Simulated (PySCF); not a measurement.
# C₃N₃Ta: ligand-field states, part 2 of 2

PySCF 2.14.0. Atoms count from 0.

## Step 5: Ligand-field states: state-averaged CASSCF (pyramidal angle at 105°)

The job: settings as JSON, then the geometry in Å.

```
{"job": {"kind": "lf", "basis": {"metal": "x2c-TZVPall", "ligand": "x2c-SVPall"}, "nevpt": true, "reuse": true}, "charge": 0, "metal": "Ta", "open_shell": "d2"}
Ta     0.000000     0.000000     0.000000
C      1.873896     0.000000    -0.502109
N      2.999200     0.000000    -0.803633
C     -0.936948     1.622842    -0.502109
N     -1.499600     2.597383    -0.803633
C     -0.936948    -1.622842    -0.502109
N     -1.499600    -2.597383    -0.803633
```

Method: state-averaged CASSCF of the metal d shell, SC-NEVPT2 on the averaged canonical orbitals, state-interaction spin-orbit coupling.

What it wrote:

```text
basis functions 165, electrons 112, active (2e, 5o)
start from the orbitals of the previous structure
stage 1: DIIS on the effective Fock matrix, level shift 0.30
cycle   1  E = -15873.7605236982  dE = -1.587e+04  max|g| = 2.974e+01
cycle   2  E = -15878.0116690861  dE = -4.251e+00  max|g| = 6.336e-01
cycle   3  E = -15878.4653220089  dE = -4.537e-01  max|g| = 2.363e-01
cycle   4  E = -15878.5293953542  dE = -6.407e-02  max|g| = 1.187e-01
cycle   5  E = -15878.5509207420  dE = -2.153e-02  max|g| = 5.107e-02
cycle   6  E = -15878.5550313703  dE = -4.111e-03  max|g| = 3.243e-02
cycle   7  E = -15878.5563594692  dE = -1.328e-03  max|g| = 2.336e-02
cycle   8  E = -15878.5569707836  dE = -6.113e-04  max|g| = 1.800e-02
cycle   9  E = -15878.5572918311  dE = -3.210e-04  max|g| = 1.208e-02
cycle  10  E = -15878.5574365936  dE = -1.448e-04  max|g| = 7.969e-03
cycle  11  E = -15878.5575141786  dE = -7.758e-05  max|g| = 5.109e-03
cycle  12  E = -15878.5575449868  dE = -3.081e-05  max|g| = 3.125e-03
cycle  13  E = -15878.5575560711  dE = -1.108e-05  max|g| = 2.061e-03
cycle  14  E = -15878.5575603195  dE = -4.248e-06  max|g| = 1.212e-03
cycle  15  E = -15878.5575617396  dE = -1.420e-06  max|g| = 7.515e-04
cycle  16  E = -15878.5575621577  dE = -4.181e-07  max|g| = 4.474e-04
cycle  17  E = -15878.5575623306  dE = -1.729e-07  max|g| = 2.506e-04
cycle  18  E = -15878.5575623926  dE = -6.199e-08  max|g| = 1.543e-04
cycle  19  E = -15878.5575624161  dE = -2.352e-08  max|g| = 1.006e-04
cycle  20  E = -15878.5575624256  dE = -9.408e-09  max|g| = 6.485e-05
cycle  21  E = -15878.5575624291  dE = -3.532e-09  max|g| = 4.162e-05
cycle  22  E = -15878.5575624305  dE = -1.393e-09  max|g| = 2.726e-05
cycle  23  E = -15878.5575624311  dE = -5.730e-10  max|g| = 1.760e-05
cycle  24  E = -15878.5575624313  dE = -2.183e-10  max|g| = 1.147e-05
cycle  25  E = -15878.5575624314  dE = -9.459e-11  max|g| = 7.593e-06
converged average energy = -15878.5575624314

 mult deg   label        CASSCF/cm-1   NEVPT2/cm-1
   3   2   3E                  0.0           0.0
   3   1   3A2              1727.2        2665.2
   1   2   1E               5454.3        4766.2
   1   1   1A1              7847.8        5828.4
   1   2   1E              10586.5        9071.4
   3   2   3E              12920.6       12578.1
   1   1   1A1             18330.0       14863.8
   1   2   1E              17528.1       15825.3
   3   1   3A1             16456.4       16626.8
   3   2   3E              19034.8       18166.0
   3   1   3A2             18982.1       18264.2
   1   1   1A2             23071.2       21432.0
   1   2   1E              23911.6       21976.0
   1   1   1A1             25860.6       23097.3
   3   1   3A2             33089.7       31057.2
   1   2   1E              40346.8       35272.1
   1   1   1A1             48860.9       41339.6

spin-orbit levels / cm-1
      0.00  x1  3E 0.80 3A2 0.16
    964.64  x2  3E 0.83 3A2 0.15
   1308.76  x2  3E 0.92 1E 0.04
   1337.51  x1  3E 0.99
   4243.35  x2  3A2 0.68 3E 0.15 1E 0.15
   4789.49  x1  3A2 0.78 3E 0.12 1A1 0.09
   6769.11  x2  1E 0.79 3A2 0.15 3E 0.04
   7690.55  x1  1A1 0.86 3A2 0.05 3E 0.05
  10757.03  x2  1E 0.93
  13435.18  x1  3E 0.92 3A1 0.06
  13521.30  x1  3E 0.89 3A2 0.05
  13804.77  x2  3E 0.86 3E 0.05 1E 0.03
  14469.98  x2  3E 0.93
  16506.30  x1  1A1 0.88 3E 0.07
  16802.36  x2  1E 0.70 3A1 0.14 3E 0.08
  18563.62  x1  3A1 0.92 3E 0.07
  18702.70  x2  3A1 0.79 3A2 0.07 1E 0.06
  19841.29  x1  3E 0.75 3A2 0.14 1E 0.06
  19841.30  x1  3E 0.75 3A2 0.14 1E 0.06
  19956.34  x2  3E 0.79 3A2 0.12 1E 0.05
  20120.55  x1  3A2 0.81 3E 0.07 3E 0.05
  20514.76  x1  3E 0.99
  20614.97  x2  3A2 0.59 3E 0.23 1E 0.10
  20719.44  x1  3E 0.83 3A2 0.10 1A1 0.05
  23345.11  x1  1A2 0.97
  23844.30  x2  1E 0.96
  25072.76  x1  1A1 0.94
  32958.51  x1  3A2 0.97
  32983.97  x2  3A2 0.98
  37128.78  x2  1E 0.99
```

Wall time 18 s (1 thread of Arm Neoverse V1, shared host); peak memory 0.45 GiB.

Warnings kept with the result: an active orbital is not mainly the metal shell.

An active orbital is only 46 % metal, under the run's own bar for a metal shell, so levels, ζ, ground spin and magnetism of this run may not be those of the metal's shell and are not read here.

## Step 6: Ligand-field states: state-averaged CASSCF (pyramidal angle at 110°)

The job: settings as JSON, then the geometry in Å.

```
{"job": {"kind": "lf", "basis": {"metal": "x2c-TZVPall", "ligand": "x2c-SVPall"}, "nevpt": true, "reuse": true}, "charge": 0, "metal": "Ta", "open_shell": "d2"}
Ta     0.000000     0.000000     0.000000
C      1.823004     0.000000    -0.663519
N      2.917746     0.000000    -1.061973
C     -0.911502     1.578768    -0.663519
N     -1.458873     2.526842    -1.061973
C     -0.911502    -1.578768    -0.663519
N     -1.458873    -2.526842    -1.061973
```

With the program's defaults for keys left out, this is: state-averaged CASSCF of the metal d shell, SC-NEVPT2 on the averaged canonical orbitals, state-interaction spin-orbit coupling.

What it wrote:

```text
basis functions 165, electrons 112, active (2e, 5o)
start from the orbitals of the previous structure
stage 1: DIIS on the effective Fock matrix, level shift 0.30
cycle   1  E = -15873.6408557683  dE = -1.587e+04  max|g| = 2.256e+01
cycle   2  E = -15878.0039939629  dE = -4.363e+00  max|g| = 5.864e-01
cycle   3  E = -15878.4631611390  dE = -4.592e-01  max|g| = 2.317e-01
cycle   4  E = -15878.5281525174  dE = -6.499e-02  max|g| = 1.047e-01
cycle   5  E = -15878.5487322330  dE = -2.058e-02  max|g| = 4.635e-02
cycle   6  E = -15878.5526083115  dE = -3.876e-03  max|g| = 3.142e-02
cycle   7  E = -15878.5539399841  dE = -1.332e-03  max|g| = 2.320e-02
cycle   8  E = -15878.5545664896  dE = -6.265e-04  max|g| = 1.768e-02
cycle   9  E = -15878.5548975637  dE = -3.311e-04  max|g| = 1.199e-02
cycle  10  E = -15878.5550480769  dE = -1.505e-04  max|g| = 7.833e-03
cycle  11  E = -15878.5551260344  dE = -7.796e-05  max|g| = 5.142e-03
cycle  12  E = -15878.5551577411  dE = -3.171e-05  max|g| = 3.186e-03
cycle  13  E = -15878.5551691917  dE = -1.145e-05  max|g| = 2.108e-03
cycle  14  E = -15878.5551736077  dE = -4.416e-06  max|g| = 1.246e-03
cycle  15  E = -15878.5551750831  dE = -1.475e-06  max|g| = 7.867e-04
cycle  16  E = -15878.5551755197  dE = -4.366e-07  max|g| = 4.722e-04
cycle  17  E = -15878.5551757051  dE = -1.854e-07  max|g| = 2.648e-04
cycle  18  E = -15878.5551757688  dE = -6.373e-08  max|g| = 1.540e-04
cycle  19  E = -15878.5551757938  dE = -2.493e-08  max|g| = 1.008e-04
cycle  20  E = -15878.5551758039  dE = -1.010e-08  max|g| = 6.396e-05
cycle  21  E = -15878.5551758075  dE = -3.587e-09  max|g| = 4.237e-05
cycle  22  E = -15878.5551758090  dE = -1.528e-09  max|g| = 2.747e-05
cycle  23  E = -15878.5551758096  dE = -6.166e-10  max|g| = 1.806e-05
cycle  24  E = -15878.5551758098  dE = -2.437e-10  max|g| = 1.179e-05
cycle  25  E = -15878.5551758099  dE = -9.277e-11  max|g| = 7.774e-06
converged average energy = -15878.5551758099

 mult deg   label        CASSCF/cm-1   NEVPT2/cm-1
   3   2   3E                  0.0           0.0
   3   1   3A2              1620.6        2315.5
   1   2   1E               5077.4        4326.1
   1   1   1A1              8332.0        6324.3
   1   2   1E              10351.9        8694.0
   3   2   3E              13860.3       13631.7
   1   1   1A1             17890.1       14355.3
   3   1   3A1             16575.9       16717.6
   1   2   1E              18860.4       17127.7
   3   2   3E              19450.5       18481.2
   3   1   3A2             19744.5       18885.4
   1   1   1A2             23566.0       21799.9
   1   2   1E              24595.1       22546.5
   1   1   1A1             26233.2       23224.9
   3   1   3A2             33342.1       31390.7
   1   2   1E              40657.1       35707.5
   1   1   1A1             49302.1       41993.2

spin-orbit levels / cm-1
      0.00  x1  3E 0.77 3A2 0.19
    628.87  x2  3E 0.80 3A2 0.18
    806.67  x2  3E 0.93 1E 0.03
   1322.78  x1  3E 0.99
   3696.83  x2  3A2 0.65 3E 0.19 1E 0.14
   4343.45  x1  3A2 0.79 3E 0.16 1A1 0.04
   6039.27  x2  1E 0.79 3A2 0.16 3E 0.03
   7685.30  x1  1A1 0.91 3E 0.04 3E 0.03
  10124.61  x2  1E 0.94
  14045.38  x1  3E 0.90 3A1 0.07
  14121.39  x1  3E 0.84 3A2 0.05 1A1 0.03
  14507.50  x2  3E 0.85 3E 0.06 1E 0.05
  15393.12  x2  3E 0.93 3E 0.03
  15821.95  x1  1A1 0.88 3E 0.05 3E 0.04
  17586.78  x2  1E 0.46 3A1 0.42 3E 0.07
  18435.99  x1  3A1 0.91 3E 0.08
  18550.94  x2  3A1 0.46 1E 0.21 3A2 0.20
  19910.63  x2  3E 0.83 3A2 0.08 1E 0.03
  20056.02  x2  3E 0.73 3A2 0.13 1E 0.07
  20279.01  x1  3A2 0.45 3E 0.40 1A1 0.06
  20496.99  x1  3E 0.99
  20869.44  x1  3E 0.52 3A2 0.46
  21305.21  x2  3A2 0.55 1E 0.17 3E 0.17
  23451.70  x1  1A2 0.97
  24238.83  x2  1E 0.95
  24915.72  x1  1A1 0.94
  33033.08  x1  3A2 0.96
  33109.29  x2  3A2 0.98
  37349.42  x2  1E 0.99
  43777.61  x1  1A1 0.98
```

Run time: 17 s. Hardware: 1 thread of Arm Neoverse V1, shared host; peak memory 0.45 GiB.

Warnings kept with the result: an active orbital is not mainly the metal shell.

An active orbital is only 46 % metal, under the run's own bar for a metal shell, so levels, ζ, ground spin and magnetism of this run may not be those of the metal's shell and are not read here.

## Step 7: What came out

What follows sums up all 2 parts.

| quantity | value |
| --- | --- |
| ligand-field states | no level gives a usable value |

In words: Steps 2, 3, 4, 5, 6 are set aside: its active space failed the test for the metal's shell.
